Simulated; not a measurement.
**RbBr (SMILES [Br][Rb]): levels of theory compared**

Aim: a comparison of 6 runs (PBE/STO-3G, UB3LYP/STO-3G, UPBE0/STO-3G, MP2/STO-3G, CCSD/STO-3G, CCSD(T)/STO-3G) of RbBr. 

The results are computed with an electronic-structure code.

9 further runs of the same task are left out: 7 that didn't finish, 2 set aside as unsound or not needed.

## 1. The structure to begin with

The species is RbBr (2 atoms), meant as a singlet with charge 0. As SMILES, `[Br][Rb]`. The Rb2–Br1 distance was set to 7.362 Å, away from the relaxed value.

## 2. The energy at PBE/STO-3G (run 1)

run.yaml reads:

```yaml
crystal:
  periodic: [false, false, false]
  atoms:
    - {symbol: Br, position_ang: [0.000000, 0.000000, -4.417156]}
    - {symbol: Rb, position_ang: [0.000000, 0.000000, 2.944744]}
basis:
  gaussian: {orbitals: STO-3G}
accuracy: high
magnetization: {spin_polarized: false}
hamiltonian: {xc: pbe}
```

Started as:

```sh
dft run run.yaml --threads 1 --pin off --max-ram 2610MiB --events-out events.jsonl --progress --plain --runs-dir runs
```

The program printed:

```text
Warning: RAYON_NUM_THREADS=1 ignored (pool sized by the plan → 1); use --threads N
Functional definition: PBE
  name "PBE"
  parameter kappa = 0.804
  parameter beta = 0.06672455060314922
  exchange = pbe_x(kappa = kappa, mu = beta*pi^2/3)
  correlation = pbe_c(beta = beta)
450 factors; integrals over basis functions are off by at most 4.5e-9 eV
mean field evaluation 1: about -148412.1490 eV, gradient 8.5e0 eV
mean field evaluation 2: about -148140.4305 eV, gradient 3.6e1 eV
mean field evaluation 4: about -148140.9440 eV, gradient 3.5e1 eV
mean field evaluation 8: about -148412.2079 eV, gradient 7.2e0 eV
mean field evaluation 16: about -148414.0811 eV, gradient 1.6e-2 eV
mean field evaluation 32: about -148414.0861 eV, gradient 9.6e-8 eV
mean field evaluation 64: about -148414.0777 eV, gradient 8.5e-1 eV
mean field -148414.08606721 eV, -5454.1170642892 hartree, gradient 1.3e-8 eV, S^2 0.000000; 4 other end points of the search recorded, 0 dependent functions left out
reference -148414.08606970 eV, -5454.1170643810 hartree; 36, 36 occupied and 4, 4 virtual orbitals, 450 factors
Total energy: -148414.08606970 eV, -5454.1170643810 hartree
```

Run time: 8.7 s. Hardware: 1 thread of Arm Neoverse V1, shared host; peak memory 0.12 GiB.

## 3. A single-point energy at UB3LYP/STO-3G (run 2)

job.yaml reads:

```yaml
crystal:
  periodic: [false, false, false]
  atoms:
    - symbol: Br
      position_ang: [0.000000, 0.000000, -4.417156]
    - symbol: Rb
      position_ang: [0.000000, 0.000000, 2.944744]
basis:
  gaussian: {orbitals: STO-3G}
magnetization: {spin_polarized: true}
hamiltonian: {xc: {name: B3LYP}}
accuracy: high
```

Started as:

```sh
dft run job.yaml --threads 1 --pin off --max-ram 2610MiB --events-out events.jsonl --progress --plain --runs-dir runs
```

The program printed (excerpt; [...] marks lines left out):

```text
Warning: RAYON_NUM_THREADS=1 ignored (pool sized by the plan → 1); use --threads N
Functional definition: B3LYP
  name "B3LYP"
[...]
450 factors; integrals over basis functions are off by at most 4.5e-9 eV
[...]
mean field -148438.55283620 eV, -5455.0162014653 hartree, gradient 1.1e-8 eV, S^2 0.511564; 8 other end points of the search recorded, 0 dependent functions left out
reference -148438.55287345 eV, -5455.0162028344 hartree; 36, 36 occupied and 4, 4 virtual orbitals, 450 factors
Total energy: -148438.55287345 eV, -5455.0162028344 hartree
```

It took 27 s on 1 thread of Arm Neoverse V1, shared host; peak memory 0.21 GiB.

Runs 3 to 5 aren't shown in full; the table further down has their settings and results.

## 4. A single-point energy at CCSD(T)/STO-3G (run 6)

in.yaml reads:

```yaml
crystal:
  periodic: [false, false, false]
  atoms:
    - {symbol: Br, position_ang: [0.000000, 0.000000, -4.417156]}
    - {symbol: Rb, position_ang: [0.000000, 0.000000, 2.944744]}
basis:
  gaussian:
    orbitals: STO-3G
correlation:
  method: ccsd_t
  frozen_orbitals: {Br: 9, Rb: 14}
accuracy: high
scf:
  omitted_lower_state_checks: [cluster_reference, increment]
```

Started as:

```sh
dft run in.yaml --threads 1 --pin off --max-ram 2610MiB --events-out events.jsonl --progress --plain --runs-dir runs
```

The program printed (excerpt; [...] marks lines left out):

```text
Warning: RAYON_NUM_THREADS=1 ignored (pool sized by the plan → 1); use --threads N
Functional definition: HF
  name "HF"
[...]
450 factors; integrals over basis functions are off by at most 4.5e-9 eV
[...]
mean field -148363.32527173 eV, -5452.2516394623 hartree, gradient 8.9e-8 eV, S^2 0.000000; 4 other end points of the search recorded, 0 dependent functions left out
23 core orbitals not correlated: weight in the atoms' cores, before any rotation towards them, 1.000 or more for the frozen orbitals, at most 0.000 for the correlated occupied ones
reference -148363.32527173 eV, -5452.2516394623 hartree; 13, 13 occupied and 4, 4 virtual orbitals, 450 factors
second order -0.43382818 eV of doubles, -0.00000000 eV of singles
cycle   1  -0.49302191 eV  change   -5.9e-2 eV  update   1.5e-2
[...]
cycle  18  -0.50924379 eV  change  -2.7e-11 eV  update  7.5e-10
perturbative correction -0.00553227 eV, -0.0002033071 hartree
Total energy: -148363.84004779 eV, -5452.2705571335 hartree
Checks for a lower state left out: cluster_reference, increment
```

Wall time 0.71 s (1 thread of Arm Neoverse V1, shared host); peak memory 0.082 GiB.

## 5. The series

```
run           level  frozen core orbitals   energy (Eh)  wall time
  1      PBE/STO-3G                     –  -5454.117064      8.7 s
  2   UB3LYP/STO-3G                     –  -5455.016203       27 s
  3    UPBE0/STO-3G                     –  -5454.565252       37 s
  4      MP2/STO-3G                    23  -5452.267582     0.54 s
  5     CCSD/STO-3G                    23  -5452.270354     0.68 s
  6  CCSD(T)/STO-3G                    23  -5452.270557     0.71 s
```

## 6. What came out

| quantity | value |
| --- | --- |
| run 6: total energy | -5452.27056 Eh |
| run 6: correlation energy (23 core orbitals frozen) | -18.9 mEh |
| run 6: (T) correction | -0.20 mEh |
| run 6: T1 diagnostic | 0.002 |

Totals of different functionals can't be ranked against each other. In runs 1, 2, 3, 4, 5, 6 the basis is minimal, so the values are rough. In runs 1, 2, 3, 4, 5, 6 relativity is left out where basis or elements ask for it. Spin contamination of the reference: run 2 ⟨S²⟩ = 0.51, run 3 ⟨S²⟩ = 0.48. All runs together took 74 s, the longest 37 s.
